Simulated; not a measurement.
# Ta2N: the cost of one run

Method: DFT PBE+D3(BJ), scalar-relativistic, plane waves, PAW.

14 further runs of the same task are left out: 14 set aside as unsound or not needed. Runs told in other sessions of the task aren't counted.

## (1) The starting structure

It takes space group P-3m1 (No. 164, trigonal). Conventional cell: a = 3.071 Å, b = 3.071 Å, c = 22.214 Å, α = 90.00°, β = 90.00°, γ = 120.00°. Ta (site symmetry 3m) has 3 N at 2.13 Å in its first shell of neighbours. N (site symmetry 3m) is surrounded by 6 Ta at 2.13 Å.

Structure file:

```
CELL_PARAMETERS angstrom
3.07086 0.00000 0.00000
-1.53543 2.65944 0.00000
0.00000 0.00000 22.21404
ATOMIC_POSITIONS crystal
Ta 0.33333 0.66667 0.30868
Ta 0.66667 0.33333 0.20257
N 0.00000 0.00000 0.25563
Ta 0.00000 0.00000 0.57234
Ta 0.33333 0.66667 0.46624
N 0.66667 0.33333 0.51929
```

This is the geometry of the first run shown, built on a cell relaxed beforehand with the same method.

## (2) What is varied

Atoms count from 1 in the order of the input.

The upper layer of a bilayer is slid along a line and lifted, both layers rigid.

First coordinate, slide of the upper layer along the long diagonal of the hexagonal surface cell, from Ta5 above Ta1: 9 values from 0.00 to 4.73 Å, periodic. Second coordinate, distance between the facing planes of atoms: 6 values from 3.50 to 5.30 Å.

Nothing else is relaxed. Energies count from the two layers apart. Points are written as (first, second).

## (3) The run at (0.00 Å, 3.50 Å)

A dipole layer in the vacuum cancels the field that periodic copies would set up if the slab's two faces differ.

The input, input.yaml:

```yaml
crystal:
  lattice:
    - [3.070858788, 0.0, 0.0]
    - [-1.535429394, 2.6594417218, 0.0]
    - [0.0, 0.0, 22.214039072]
  atoms:
    - { symbol: Ta, position: [0.3333333333, 0.6666666667, 0.3086795478] }
    - { symbol: Ta, position: [0.6666666667, 0.3333333333, 0.2025745964] }
    - { symbol: "N", position: [0.0, 0.0, 0.2556270721] }
    - { symbol: Ta, position: [0.0, 1.0, 0.5723425187] }
    - { symbol: Ta, position: [0.3333333333, 0.6666666667, 0.4662375673] }
    - { symbol: "N", position: [-0.3333333333, 0.3333333333, 0.519290043] }
basis:
  ecutwfc: 420
kpoints:
  mp_grid: { grid: [12, 12, 1] }
hamiltonian:
  xc: pbe
  pseudopotentials: { kind: paw, paw: { folder: soft_1 } }
  dispersion: d3bj
scf:
  occupations: { method: gaussian, width: 0.1 }
output:
  forces: true
  eigenvalues: true
efield:
  axis: 3
  dipole_correction: true
  ramp_width: 0.04
```

Launch:

```
$ dft run input.yaml --threads 1 --pin off --max-ram 3072MiB --backend cpu --events-out ev --progress --plain --runs-dir out
```

Q: Estimate wall time and peak memory on 1 thread of Intel Xeon Platinum 8488C (Sapphire Rapids), shared host.

About 9.1 s, with a peak of 0.47 GiB.
